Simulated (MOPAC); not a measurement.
# PM6-D3 run of CH4Cl2Ge (SMILES [CH3][GeH]([Cl])[Cl])

Aim: the adiabatic ionisation energy of CH4Cl2Ge at PM6-D3, from 2 runs. 

Program for the calculation: MOPAC 23.2.5.

2 further runs of the same task are left out: 2 set aside as unsound or not needed.

## (1) The molecule

CH4Cl2Ge: 8 atoms, total charge 0, spin state singlet. SMILES: `[CH3][GeH]([Cl])[Cl]`. All atoms were displaced at random from a relaxed shape. The run starts from this shape.

Bond lengths: C1–Ge2 1.927 Å, Ge2–Cl3 2.158 Å, Ge2–Cl4 2.154 Å, C1–H5 1.104 Å, C1–H6 1.072 Å, C1–H7 1.096 Å, Ge2–H8 1.515 Å. Some angles: C1–Ge2–Cl3 108.4°, C1–Ge2–Cl4 109.5°, Cl3–Ge2–Cl4 107.7°, C1–Ge2–H8 116.7°, Cl3–Ge2–H8 107.9°, Cl4–Ge2–H8 106.3°, Ge2–C1–H5 109.1°, Ge2–C1–H6 110.4°, Ge2–C1–H7 108.7°, H5–C1–H6 110.2°.

## (2) A geometry optimisation at PM6-D3

File job.mop:

```
PM6-D3 GRADIENTS SINGLET CYCLES=300 MULLIK GNORM=0.02 DISP AUX(PRECISION=6) T=10M THREADS=1
CH4Cl2Ge optimise
[CH3][GeH]([Cl])[Cl]
C     -0.182160     1.062858    -0.119978
Ge     0.039849    -0.821995     0.213873
Cl     2.085478    -1.173809     0.805577
Cl    -0.313961    -1.920306    -1.605406
H     -1.215804     1.249510    -0.460923
H      0.021045     1.626676     0.768868
H      0.521935     1.366798    -0.902761
H     -0.862195    -1.438103     1.263708
```

On the command line:

```console
mopac job.mop
```

job.out, shortened:

```text
MOPAC v23.2.5
PM6-D3 CALCULATION RESULTS
[...]
 *  GNORM      - EXIT WHEN GRADIENT NORM DROPS BELOW 0.020
[...]
           Empirical Formula: C H4 Ge Cl2  =     8 atoms
      MOLECULAR POINT GROUP   :   Cs
[...]
 CYCLE:     1 TIME:   0.008 TIME LEFT: 10.00M  GRAD.:    39.935 HEAT: -67.95545
[...]
 CYCLE:    44 TIME:   0.004 TIME LEFT: 10.00M  GRAD.:     0.053 HEAT: -69.19500
[...]
     SCF FIELD WAS ACHIEVED
[...]
                              SUM =        -69.19500 KCAL/MOL = FINAL HEAT OF FORMATION
          TOTAL ENERGY            =       -768.44565 EV
          ELECTRONIC ENERGY       =      -2089.93246 EV
          CORE-CORE REPULSION     =       1321.48682 EV
          COSMO AREA              =        132.40 SQUARE ANGSTROMS
          COSMO VOLUME            =        125.49 CUBIC ANGSTROMS
          GRADIENT NORM           =          0.05270          =       0.01863 PER ATOM
          IONIZATION POTENTIAL    =         10.815522 EV
          HOMO LUMO ENERGIES (EV) =        -10.816 -0.751
          NO. OF FILLED LEVELS    =         13
          MOLECULAR WEIGHT        =        159.5386         POINT GROUP:  Cs
[...]
                             CARTESIAN COORDINATES
   1    C       -0.160822807     1.007675523    -0.140699870
   2   Ge        0.010041690    -0.840513265     0.253589874
   3   Cl        2.084791522    -1.146811095     0.788100192
   4   Cl       -0.304137687    -1.880279973    -1.618511729
   5    H       -1.163510064     1.272188795    -0.503914335
   6    H        0.052471126     1.647919614     0.726404202
   7    H        0.540283291     1.322405312    -0.929789618
   8    H       -0.839150003    -1.487492403     1.292048016
           Empirical Formula: C H4 Ge Cl2  =     8 atoms
      MOLECULAR POINT GROUP   :   Cs
[...]
              NET ATOMIC CHARGES AND DIPOLE CONTRIBUTIONS
  ATOM NO.   TYPE          CHARGE      No. of ELECS.   s-Pop       p-Pop       d-Pop
    1          C          -0.704595        4.7046     1.09570     3.60889
    2         Ge           0.738405        3.2616     1.16291     2.09868
    3         Cl          -0.328610        7.3286     1.99683     5.32862     0.00315
    4         Cl          -0.328831        7.3288     1.99684     5.32884     0.00315
    5          H           0.191653        0.8083     0.80835
    6          H           0.191626        0.8084     0.80837
    7          H           0.201577        0.7984     0.79842
    8          H           0.038775        0.9612     0.96122
 DIPOLE           X         Y         Z       TOTAL
 POINT-CHG.    -2.886     2.080     2.233     4.200
 HYBRID         0.466     0.042    -0.475     0.667
 SUM           -2.421     2.122     1.758     3.668
[...]
 * JOB ENDED NORMALLY *
[...]
```

Run time: 0.12 s. Hardware: 1 thread of Intel Xeon 6975P-C (Granite Rapids), shared host.

The path in brief:

```
step  energy from the first frame kept (eV)  largest force (eV/Å)
   0                                 0.0000                1.3284
   2                                -0.0232                1.0866
   4                                -0.0436                0.3770
   6                                -0.0489                0.0886
   8                                -0.0510                0.0733
  10                                -0.0524                0.0607
  12                                -0.0531                0.0337
  14                                -0.0533                0.0277
  16                                -0.0535                0.0230
  18                                -0.0537                0.0097
  20                                -0.0537                0.0075
  22                                -0.0537                0.0067
  24                                -0.0537                0.0096
  26                                -0.0537                0.0038
  28                                -0.0538                0.0019
  30                                -0.0538                0.0016
  32                                -0.0538                0.0011
  34                                -0.0538                0.0007
  36                                -0.0538                0.0005
  38                                -0.0538                0.0008
  40                                -0.0538                0.0005
  42                                -0.0538                0.0014
  43                                -0.0538                0.0015
```

After the run. Bond lengths: C1–Ge2 1.897 Å, Ge2–Cl3 2.164 Å, Ge2–Cl4 2.164 Å, C1–H5 1.099 Å, C1–H6 1.099 Å, C1–H7 1.101 Å, Ge2–H8 1.489 Å. Some angles: C1–Ge2–Cl3 106.0°, C1–Ge2–Cl4 106.0°, Cl3–Ge2–Cl4 106.5°, C1–Ge2–H8 121.1°, Cl3–Ge2–H8 108.2°, Cl4–Ge2–H8 108.2°, Ge2–C1–H5 112.7°, Ge2–C1–H6 112.7°, Ge2–C1–H7 111.7°, H5–C1–H6 107.3°.

## (3) The doublet cation: a structure relaxation at PM6-D3

File mol.mop:

```
PM6-D3 DOUBLET CYCLES=300 GNORM=0.05 DISP CHARGE=1 UHF AUX(PRECISION=6) T=10M THREADS=1
CH4Cl2Ge charge 1

C -0.160823 1 1.007676 1 -0.140700 1
Ge 0.010042 1 -0.840513 1 0.253590 1
Cl 2.084792 1 -1.146811 1 0.788100 1
Cl -0.304138 1 -1.880280 1 -1.618512 1
H -1.163510 1 1.272189 1 -0.503914 1
H 0.052471 1 1.647920 1 0.726404 1
H 0.540283 1 1.322405 1 -0.929790 1
H -0.839150 1 -1.487492 1 1.292048 1
```

On the command line:

```console
mopac mol.mop
```

mol.out, shortened:

```text
MOPAC v23.2.5
PM6-D3 CALCULATION RESULTS
[...]
 *  GNORM      - EXIT WHEN GRADIENT NORM DROPS BELOW 0.050
[...]
           Empirical Formula: C H4 Ge Cl2  =     8 atoms
      MOLECULAR POINT GROUP   :   Cs
[...]
 CYCLE:     1 TIME:   0.023 TIME LEFT: 10.00M  GRAD.:    47.537 HEAT:  177.5921
[...]
 CYCLE:   128 TIME:   0.004 TIME LEFT:  9.99M  GRAD.:     0.034 HEAT:  163.3315
[...]
     SCF FIELD WAS ACHIEVED
[...]
                              SUM =        163.33146 KCAL/MOL = FINAL HEAT OF FORMATION
          TOTAL ENERGY            =       -758.34885 EV
          ELECTRONIC ENERGY       =      -2084.81451 EV
          CORE-CORE REPULSION     =       1326.46566 EV
          COSMO AREA              =        133.07 SQUARE ANGSTROMS
          COSMO VOLUME            =        128.67 CUBIC ANGSTROMS
          GRADIENT NORM           =          0.03363          =       0.01189 PER ATOM
          IONIZATION POTENTIAL    =         15.862303 EV
          ALPHA SOMO LUMO (EV)    =        -15.862 -6.583
          BETA  SOMO LUMO (EV)    =        -16.361 -7.980
          NO. OF ALPHA ELECTRONS  =         13
          NO. OF BETA  ELECTRONS  =         12
          MOLECULAR WEIGHT        =        159.5386         POINT GROUP:  Cs
[...]
              NET ATOMIC CHARGES AND DIPOLE CONTRIBUTIONS
  ATOM NO.   TYPE          CHARGE      No. of ELECS.   s-Pop       p-Pop       d-Pop
    1          C          -0.435659        4.4357     1.19207     3.24359
    2         Ge           0.934192        3.0658     1.20382     1.86199
    3         Cl          -0.090077        7.0901     1.99753     5.08823     0.00431
    4         Cl          -0.090237        7.0902     1.99753     5.08839     0.00432
    5          H           0.191869        0.8081     0.80813
    6          H           0.191872        0.8081     0.80813
    7          H           0.197687        0.8023     0.80231
    8          H           0.100354        0.8996     0.89965
 DIPOLE           X         Y         Z       TOTAL
 POINT-CHG.    -2.926     1.576     2.449     4.128
 HYBRID         0.554     0.088    -0.597     0.819
 SUM           -2.372     1.664     1.852     3.439
[...]
                    (S**2)  =    0.755685
[...]
 * JOB ENDED NORMALLY *
[...]
```

Wall time 0.42 s (1 thread of Intel Xeon 6975P-C (Granite Rapids), shared host).

The path in brief:

| step | energy from the first frame kept (eV) | largest force (eV/Å) |
| --- | --- | --- |
| 0 | 0.0000 | 1.6313 |
| 6 | -0.2287 | 0.2584 |
| 12 | -0.2556 | 0.0612 |
| 18 | -0.2620 | 0.0375 |
| 24 | -0.2673 | 0.1081 |
| 30 | -0.2740 | 0.0374 |
| 36 | -0.2799 | 0.0505 |
| 42 | -0.2887 | 0.0926 |
| 48 | -0.3170 | 0.1249 |
| 54 | -0.3463 | 0.1190 |
| 60 | -0.4196 | 0.4554 |
| 66 | -0.5703 | 0.7965 |
| 72 | -0.6070 | 0.0694 |
| 78 | -0.6081 | 0.0529 |
| 84 | -0.6148 | 0.0346 |
| 90 | -0.6153 | 0.0224 |
| 96 | -0.6154 | 0.0216 |
| 102 | -0.6154 | 0.0237 |
| 108 | -0.6154 | 0.0237 |
| 114 | -0.6154 | 0.0233 |
| 120 | -0.6184 | 0.0173 |
| 126 | -0.6184 | 0.0015 |
| 127 | -0.6184 | 0.0008 |

After the run. Bond lengths: Ge2–Cl3 2.055 Å, Ge2–Cl4 2.055 Å, C1–H5 1.082 Å, C1–H6 1.082 Å, C1–H7 1.083 Å, Ge2–H8 1.479 Å. Angles: Cl3–Ge2–Cl4 113.3°, Cl3–Ge2–H8 122.9°, Cl4–Ge2–H8 122.8°, H5–C1–H6 118.6°, H5–C1–H7 117.0°, H6–C1–H7 117.0°. A long bond or contact: C1–Ge2 2.428 Å.

## (4) Results

Level: PM6-D3.

| quantity | value |
| --- | --- |
| run 1, PM6-D3: total energy at the end | -28.23986 Eh |
| run 1, PM6-D3: dipole moment | 3.67 D |
| run 1, PM6-D3: HOMO energy | -10.82 eV |
| run 1, PM6-D3: LUMO energy | -0.75 eV |
| run 1, PM6-D3: HOMO–LUMO gap | 10.07 eV |
| run 1, PM6-D3: dispersion energy | -7.56 kJ/mol |
| run 1, PM6-D3: heat of formation | -69.2 kcal/mol |
| doublet cation: total energy at the end | -27.86881 Eh |
| doublet cation: HOMO energy (over α and β) | -15.86 eV |
| doublet cation: LUMO energy (over α and β) | -7.98 eV |
| doublet cation: dispersion energy | -8.86 kJ/mol |
| doublet cation: heat of formation | 163.3 kcal/mol |
| doublet cation: ⟨S²⟩ | 0.756 |
| adiabatic ionisation energy (to the doublet cation, no zero-point term) | 10.083 eV |

In words: The adiabatic ionisation energy (to the doublet cation, no zero-point term) is 10.08 eV (973 kJ/mol). The optimisation (run 1, PM6-D3) took 43 steps and changed the energy by -0.054 eV. The optimisation (doublet cation) took 127 steps and changed the energy by -0.618 eV.
